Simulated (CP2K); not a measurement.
# CH5BrSiTe (SMILES [SiH3]C(Br)[TeH]): PM6

Aim: the vertical ionisation energy of CH5BrSiTe at PM6, from 2 runs. 

The results are computed with CP2K 2026.2.

3 further runs of the same task are left out: 1 that didn't finish, 2 set aside as unsound or not needed.

### 1 Starting point

The species is CH5BrSiTe (9 atoms), meant as a singlet with charge 0. SMILES: `[SiH3]C(Br)[TeH]`. Geometry: a rough force-field guess. This is one conformer, not always the lowest.

Bond lengths: Si1–C2 1.821 Å, C2–Br3 1.904 Å, C2–Te4 2.076 Å, Si1–H5 1.536 Å, Si1–H6 1.466 Å, Si1–H7 1.484 Å, C2–H8 1.136 Å, Te4–H9 1.792 Å. Some angles: Si1–C2–Br3 108.1°, Si1–C2–Te4 111.7°, Br3–C2–Te4 108.5°, Si1–C2–H8 109.3°, Br3–C2–H8 108.3°, Te4–C2–H8 110.9°, C2–Si1–H5 108.3°, C2–Si1–H6 112.6°, C2–Si1–H7 112.0°, C2–Te4–H9 91.9°.

### 2 Energy and forces at PM6

qs.inp

```
&GLOBAL
  PROJECT qs
  RUN_TYPE ENERGY_FORCE
  PRINT_LEVEL MEDIUM
&END GLOBAL
&FORCE_EVAL
  METHOD Quickstep
  &DFT
    &QS
      METHOD PM6
      EPS_DEFAULT 1.0E-10
      &SE
        &COULOMB
          CUTOFF [angstrom] 50
          RC_RANGE [angstrom] 0
        &END COULOMB
        &EXCHANGE
          CUTOFF [angstrom] 50
          RC_RANGE [angstrom] 0
        &END EXCHANGE
      &END SE
    &END QS
    # cluster boundary conditions
    &POISSON
      PERIODIC NONE
      POISSON_SOLVER ANALYTIC
    &END POISSON
    # self-consistent field
    &SCF
      SCF_GUESS ATOMIC
      EPS_SCF 1.0E-06
      MAX_SCF 30
      &OT
        MINIMIZER DIIS
        PRECONDITIONER FULL_ALL
      &END OT
      &OUTER_SCF
        EPS_SCF 1.0E-06
        MAX_SCF 5
      &END OUTER_SCF
    &END SCF
    &PRINT
      &MOMENTS
        PERIODIC F
        REFERENCE COM
        MAX_MOMENT 1
      &END MOMENTS
      &MO_CUBES
        NLUMO 1
        NHOMO -1
        WRITE_CUBE F
      &END MO_CUBES
      &HIRSHFELD OFF
      &END HIRSHFELD
    &END PRINT
  &END DFT
  # atoms, cell and kinds
  &SUBSYS
    &CELL
      ABC 13.2 13.9 13.1
      PERIODIC NONE
    &END CELL
    &COORD
      Si     6.314050     7.927900     6.815650
      C      6.861450     6.406500     5.976950
      Br     8.198450     5.585900     7.055950
      Te     5.299750     5.061900     5.729150
      H      5.228850     8.590800     5.954250
      H      5.706450     7.664100     8.123350
      H      7.418350     8.907100     6.967150
      H      7.327250     6.675400     4.976650
      H      5.001550     4.992900     7.494450
    &END COORD
  &END SUBSYS
  # extra output
  &PRINT
    &FORCES ON
    &END FORCES
  &END PRINT
&END FORCE_EVAL
```

On the command line:

```
$ OMP_NUM_THREADS=1 cp2k.psmp qs.inp > qs.out
```

Log:

```text
CP2K| version string:                                       CP2K version 2026.2
[...]
 GLOBAL| Method name                                                        CP2K
[...]
 GLOBAL| Run type                                                   ENERGY_FORCE
[...]
                             - Atoms:                                          9
[...]
                             - Spherical basis functions:                     31
[...]
 Number of electrons:                                                         26
[...]
     1 OT DIIS     0.15E+00    0.0     0.32022740       -23.9934512339 -2.40E+01
[...]
    13 OT DIIS     0.15E+00    0.0     0.00000039       -29.1967563626 -1.13E-10
  *** SCF run converged in    13 steps ***
  Core-core repulsion energy [eV]:                           1303.25756001575178
  Core Hamiltonian energy [eV]:                             -1188.36026093359624
  Two-electron integral energy [eV]:                        -1818.76288766480070
  Electronic energy [eV]:                                   -2097.74170476599647
  Total energy [eV]:                                         -794.48414475024481
  Atomic reference energy [eV]:                               794.06065526607210
  Heat of formation [kcal/mol]:                                -9.76590027982014
[...]
 SE_DIPOLE| Moment [Debye]          0.63774926      -0.13768889      -0.94622640
 SE_DIPOLE| Derivative [a.u.]       0.00000000       0.00000000       0.00000000
 *** WARNING in qs_scf_post_se.F:140 :: Printing of MO cube files not ***
 *** implemented for Semi-Empirical method.                           ***
 ENERGY| Total FORCE_EVAL ( QS ) energy [hartree]            -29.196756362654178
 FORCES| Atomic forces [hartree/bohr]
 FORCES|   Atom     x               y               z               |f|
 FORCES|      1 -4.07418792E-02 -3.00644461E-03 -1.92299612E-02   4.51523071E-02
 FORCES|      2  6.88312256E-03 -1.05057438E-02 -2.23976325E-02   2.56788234E-02
 FORCES|      3  2.98674752E-02 -7.98022312E-03  1.70363036E-02   3.52985223E-02
 FORCES|      4 -1.32394029E-02  3.21452111E-02  3.39134226E-02   4.85666204E-02
 FORCES|      5  1.15292973E-02 -4.60777826E-03  7.98611667E-03   1.47626006E-02
 FORCES|      6  9.28627682E-05 -1.97797395E-03  5.88641424E-03   6.21054563E-03
 FORCES|      7  7.56304370E-04 -2.28057028E-03 -3.85312354E-05   2.40301514E-03
 FORCES|      8  4.00963995E-03  2.47276945E-03 -1.83139990E-03   5.05428797E-03
 FORCES|      9  8.42580028E-04 -4.25924652E-03 -2.13247322E-02   2.17622455E-02
 FORCES| Sum    -4.57966998E-16 -6.24500451E-16  2.77555756E-17
 FORCES| Total atomic force                                       7.74922549E-16
[...]
```

Run time: 2.5 s. Hardware: 1 thread of AMD EPYC 7R43 (Zen 3), shared host; peak memory 0.18 GiB.

### 3 The doublet cation

mol.inp

```
&GLOBAL
    PROJECT_NAME mol
    RUN_TYPE ENERGY_FORCE
    PRINT_LEVEL MEDIUM
&END

&FORCE_EVAL
    METHOD Quickstep
    &DFT
        CHARGE 1
        MULTIPLICITY 2
        UKS T
        &QS
            METHOD PM6
            EPS_DEFAULT 1.0E-10
            &SE
                &COULOMB
                    CUTOFF [angstrom] 50
                    RC_RANGE [angstrom] 0
                &END
                &EXCHANGE
                    CUTOFF [angstrom] 50
                    RC_RANGE [angstrom] 0
                &END
            &END
        &END
        &POISSON
            PERIODIC NONE
            POISSON_SOLVER ANALYTIC
        &END
        &SCF
            SCF_GUESS ATOMIC
            EPS_SCF 1.0E-06
            MAX_SCF 80
            ADDED_MOS 2
            &DIAGONALIZATION
                ALGORITHM STANDARD
            &END
            &MIXING
                METHOD DIRECT_P_MIXING
                ALPHA 0.4
            &END
        &END
        &PRINT
            &MOMENTS
                PERIODIC F
                REFERENCE COM
                MAX_MOMENT 1
            &END
            &MO ON
                ENERGIES T
                OCCUPATION_NUMBERS T
                NDIGITS 6
                &EACH
                    QS_SCF 0
                &END
                ADD_LAST NUMERIC
            &END
            &HIRSHFELD OFF
            &END
        &END
    &END
    &SUBSYS
        &CELL
            ABC [angstrom] 13.2 13.9 13.1
            PERIODIC NONE
        &END
        &COORD
            Si     6.314050     7.927900     6.815650
            C      6.861450     6.406500     5.976950
            Br     8.198450     5.585900     7.055950
            Te     5.299750     5.061900     5.729150
            H      5.228850     8.590800     5.954250
            H      5.706450     7.664100     8.123350
            H      7.418350     8.907100     6.967150
            H      7.327250     6.675400     4.976650
            H      5.001550     4.992900     7.494450
        &END
    &END
    &PRINT
        &FORCES ON
        &END
    &END
&END
```

On the command line:

```
$ OMP_NUM_THREADS=1 cp2k.psmp -i mol.inp -o mol.out
```

Log:

```text
CP2K| version string:                                       CP2K version 2026.2
[...]
 GLOBAL| Method name                                                        CP2K
[...]
 GLOBAL| Run type                                                   ENERGY_FORCE
[...]
                             - Atoms:                                          9
[...]
                             - Spherical basis functions:                     31
[...]
 Number of electrons:                                                         13
[...]
     1 P_Mix/Diag. 0.40E+00    0.0     0.38798001       -24.1675101888 -2.42E+01
[...]
    22 DIIS/Diag.  0.15E-06    0.0     0.00000091       -28.9024322945 -2.00E-11
  *** SCF run converged in    22 steps ***
  Core-core repulsion energy [eV]:                           1303.25756001575178
  Core Hamiltonian energy [eV]:                             -1145.31271536259442
  Two-electron integral energy [eV]:                        -1888.84004841262413
  Electronic energy [eV]:                                   -2089.73273956890625
  Total energy [eV]:                                         -786.47517955315459
  Atomic reference energy [eV]:                               794.06065526607210
  Heat of formation [kcal/mol]:                               174.92523936473657
[...]
 SE_DIPOLE| Moment [Debye]          3.34726551       0.85357864      -0.08088626
 SE_DIPOLE| Derivative [a.u.]       0.00000000       0.00000000       0.00000000
 ENERGY| Total FORCE_EVAL ( QS ) energy [hartree]            -28.902432294480768
 FORCES| Atomic forces [hartree/bohr]
 FORCES|   Atom     x               y               z               |f|
 FORCES|      1 -3.65200711E-02  1.92544681E-02 -9.40852901E-03   4.23434830E-02
 FORCES|      2 -3.70125331E-03 -3.07458470E-02 -2.53772653E-02   4.00376320E-02
 FORCES|      3  1.99853000E-02 -9.46781980E-03  1.13943550E-02   2.48773623E-02
 FORCES|      4  4.35938916E-03  3.64473326E-02  3.07462915E-02   4.78826353E-02
 FORCES|      5  9.68388837E-03 -9.73025975E-03  6.08052560E-03   1.50142746E-02
 FORCES|      6 -4.91069295E-04 -5.92983806E-03  4.00253025E-03   7.17107920E-03
 FORCES|      7  1.49361909E-03 -3.12130005E-03 -8.93373246E-04   3.57372743E-03
 FORCES|      8  7.86724553E-03  7.56479823E-03 -4.28433881E-03   1.17249854E-02
 FORCES|      9 -2.67704845E-03 -4.27153423E-03 -1.22601960E-02   1.32561306E-02
 FORCES| Sum     5.27355937E-16 -6.66133815E-16  4.57966998E-16
 FORCES| Total atomic force                                       9.65179939E-16
[...]
```

Wall time 1.4 s (1 thread of AMD EPYC 7R43 (Zen 3), shared host); peak memory 0.18 GiB.

### 4 Outcome

At PM6:

```
                                                    quantity           value
                             singlet CH5BrSiTe: total energy    -29.19676 Eh
                            singlet CH5BrSiTe: dipole moment          1.15 D
singlet CH5BrSiTe: heat of formation at this unrelaxed shape   -9.8 kcal/mol
                 singlet CH5BrSiTe: largest force on an atom      2.497 eV/Å
                                doublet cation: total energy    -28.90243 Eh
          doublet cation: HOMO energy (highest over α and β)       -14.27 eV
           doublet cation: LUMO energy (lowest over α and β)        -7.74 eV
   doublet cation: heat of formation at this unrelaxed shape  174.9 kcal/mol
                    doublet cation: largest force on an atom      2.462 eV/Å
          vertical ionisation energy (to the doublet cation)        8.009 eV
```

What this shows: The vertical ionisation energy comes to 8.01 eV (773 kJ/mol). The largest force (singlet CH5BrSiTe) is 2.50 eV/Å: the shape isn't a stationary point for this species at this level.
